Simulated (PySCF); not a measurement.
# C7H10 (3-ethylidene-1,4-pentadiene): levels of theory compared

Wanted: a comparison of 4 runs (M06-L/6-31G*, PBE0/6-31G*, TPSS/6-31G*, revPBE/6-31G*) of C7H10 (3-ethylidene-1,4-pentadiene). The job is set up through a Python script.

Program for the calculation: PySCF 2.14.0.

3 further runs of the same task are left out: 3 set aside as unsound or not needed.

**1. The structure to begin with**

The species is C7H10 (17 atoms), meant as a singlet with charge 0. SMILES: `C=CC(C=C)=CC`. One bond was lengthened or shortened from a relaxed shape.

Bond lengths: C1–C2 1.325 Å, C2–C3 1.468 Å, C3–C4 1.459 Å, C4–C5 1.328 Å, C3–C6 1.343 Å, C6–C7 1.494 Å, C1–H8 1.077 Å, C1–H9 1.077 Å, C2–H10 1.246 Å, C4–H11 1.084 Å, C5–H12 1.077 Å, C5–H13 1.077 Å, C6–H14 1.082 Å, C7–H15 1.090 Å, C7–H16 1.087 Å, C7–H17 1.091 Å. Some angles: C1–C2–C3 124.8°, C2–C3–C4 119.9°, C2–C3–C6 120.5°, C4–C3–C6 119.6°, C3–C4–C5 126.0°, C3–C6–C7 124.8°, C1–C2–H10 119.7°, C3–C2–H10 115.5°, C2–C1–H8 121.8°, C2–C1–H9 121.7°.

**2. A single-point energy at M06-L/6-31G(d) (spherical functions) (run 1)**

The input, job.py:

```python
from pyscf import gto, dft

molecule = gto.M(
    atom='''
C        2.161539      -0.123175      -0.189997
C        0.975419       0.426135       0.023983
C       -0.309241      -0.263995      -0.140607
C       -0.534451      -1.115025      -1.304347
C        0.183959      -1.114895      -2.420857
C       -1.286971      -0.110115       0.767293
C       -1.182891       0.732045       1.996503
H        2.264299      -1.147725      -0.507007
H        3.076169       0.425195      -0.036847
H        0.904510       1.600820       0.433680
H       -1.399361      -1.763795      -1.230387
H       -0.060421      -1.762215      -3.245957
H        1.031649      -0.464925      -2.556427
H       -2.224031      -0.630005       0.619243
H       -0.331951       0.425235       2.604643
H       -2.085131       0.653735       2.597043
H       -1.035101       1.781275       1.735053
''',
    verbose=4,
    charge=0,
    spin=0,
    basis='6-31g*',
    max_memory=1860,
)

mf = dft.RKS(molecule)
mf.xc = 'm06-l'
mf.conv_tol = 1e-10
mf.grids.level = 5
mf.kernel()
if not mf.converged:
    mf = mf.newton().run(mf.mo_coeff, mf.mo_occ)

energy = mf.e_tot
print('E(%s) = %.9f' % ('M06-L', energy))
```

Command:

```sh
$ OMP_NUM_THREADS=1 python job.py
```

Standard output:

```text
PySCF version 2.14.0

[... 91 lines left out ...]
converged SCF energy = -272.63651970413
E(M06-L) = -272.636519704
```

Wall time 2.1 min (1 thread of Arm Neoverse V2, shared host); peak memory 0.73 GiB.

**3. The energy at PBE0/6-31G(d) (spherical functions) (run 2)**

The input, run.py:

```python
from pyscf import gto, dft

mol = gto.M(
    atom=[
    ('C', (2.161539, -0.123175, -0.189997)),
    ('C', (0.975419, 0.426135, 0.023983)),
    ('C', (-0.309241, -0.263995, -0.140607)),
    ('C', (-0.534451, -1.115025, -1.304347)),
    ('C', (0.183959, -1.114895, -2.420857)),
    ('C', (-1.286971, -0.110115, 0.767293)),
    ('C', (-1.182891, 0.732045, 1.996503)),
    ('H', (2.264299, -1.147725, -0.507007)),
    ('H', (3.076169, 0.425195, -0.036847)),
    ('H', (0.904510, 1.600820, 0.433680)),
    ('H', (-1.399361, -1.763795, -1.230387)),
    ('H', (-0.060421, -1.762215, -3.245957)),
    ('H', (1.031649, -0.464925, -2.556427)),
    ('H', (-2.224031, -0.630005, 0.619243)),
    ('H', (-0.331951, 0.425235, 2.604643)),
    ('H', (-2.085131, 0.653735, 2.597043)),
    ('H', (-1.035101, 1.781275, 1.735053)),
],
    max_memory=1860,
    basis='6-31g*',
    verbose=4,
)

mf = dft.RKS(mol)
mf.xc = 'pbe0'
mf.grids.level = 5
mf.conv_tol = 1e-10
mf.kernel()
if not mf.converged:
    mf = mf.newton().run(mf.mo_coeff, mf.mo_occ)

etot = mf.e_tot
print(f'total energy: {etot:.8f} hartree')
```

Command:

```sh
$ OMP_NUM_THREADS=1 python run.py
```

Standard output:

```text
PySCF version 2.14.0

[... 86 lines left out ...]
converged SCF energy = -272.33993471813
total energy: -272.33993472 hartree
```

Run time: 53 s. Hardware: 1 thread of Arm Neoverse V2, shared host; peak memory 0.67 GiB.

Run 3 isn't shown in full; the table further down has it.

**4. A single-point energy at revPBE/6-31G(d) (spherical functions) (run 4)**

The input, job.py:

```python
from pyscf import gto, dft

system = gto.Mole()
system.atom = '''
C      4.084717    -0.232767    -0.359042
C      1.843275     0.805278     0.045321
C     -0.584381    -0.498878    -0.265709
C     -1.009966    -2.107092    -2.464859
C      0.347632    -2.106846    -4.574757
C     -2.432023    -0.208087     1.449974
C     -2.235340     1.383365     3.772844
H      4.278905    -2.168886    -0.958104
H      5.813117     0.803502    -0.069631
H      1.709276     3.025111     0.819536
H     -2.644409    -3.333089    -2.325094
H     -0.114179    -3.330104    -6.133970
H      1.949534    -0.878581    -4.830947
H     -4.202809    -1.190537     1.170200
H     -0.627296     0.803578     4.922062
H     -3.940327     1.235380     4.907700
H     -1.956057     3.366122     3.278775
'''
system.max_memory = 1860
system.unit = 'bohr'
system.verbose = 3
system.basis = '6-31g*'
system.build()

mf = dft.RKS(system)
mf.xc = 'revpbe'
mf.conv_tol = 1e-10
mf.grids.level = 5
mf.kernel()
if not mf.converged:
    mf = mf.newton().run(mf.mo_coeff, mf.mo_occ)

e_final = mf.e_tot
print('Final energy', e_final)
```

Command:

```sh
$ OMP_NUM_THREADS=1 python job.py
```

Standard output:

```text
converged SCF energy = -272.597262993765
Final energy -272.5972629937649
```

Run time: 55 s. Hardware: 1 thread of Arm Neoverse V2, shared host; peak memory 0.67 GiB.

**5. All runs side by side**

```tsv
run	level	energy (Eh)	dipole moment (D)	HOMO energy (eV)	LUMO energy (eV)	wall time
1	M06-L/6-31G* (spherical functions)	-272.636520	0.50	-5.15	-1.25	2.1 min
2	PBE0/6-31G* (spherical functions)	-272.339935	0.48	-5.96	-0.44	53 s
3	TPSS/6-31G* (spherical functions)	-272.732224	0.46	-4.97	-1.20	2 min
4	revPBE/6-31G* (spherical functions)	-272.597263	0.50	-4.91	-1.27	55 s
```

**6. What came out**

```
            quantity          value
 run 4: total energy  -272.59726 Eh
run 4: dipole moment         0.50 D
  run 4: HOMO energy       -4.91 eV
  run 4: LUMO energy       -1.27 eV
run 4: HOMO–LUMO gap        3.64 eV
```

**Reading.** The dipole moment (its size) runs from 0.46 D (TPSS/6-31G*) to 0.50 D (revPBE/6-31G*). The HOMO–LUMO gap runs from 3.64 eV (revPBE/6-31G*) to 5.52 eV (PBE0/6-31G*). Totals of different functionals can't be ranked against each other. All runs together took 5.9 min, the longest 2.1 min.
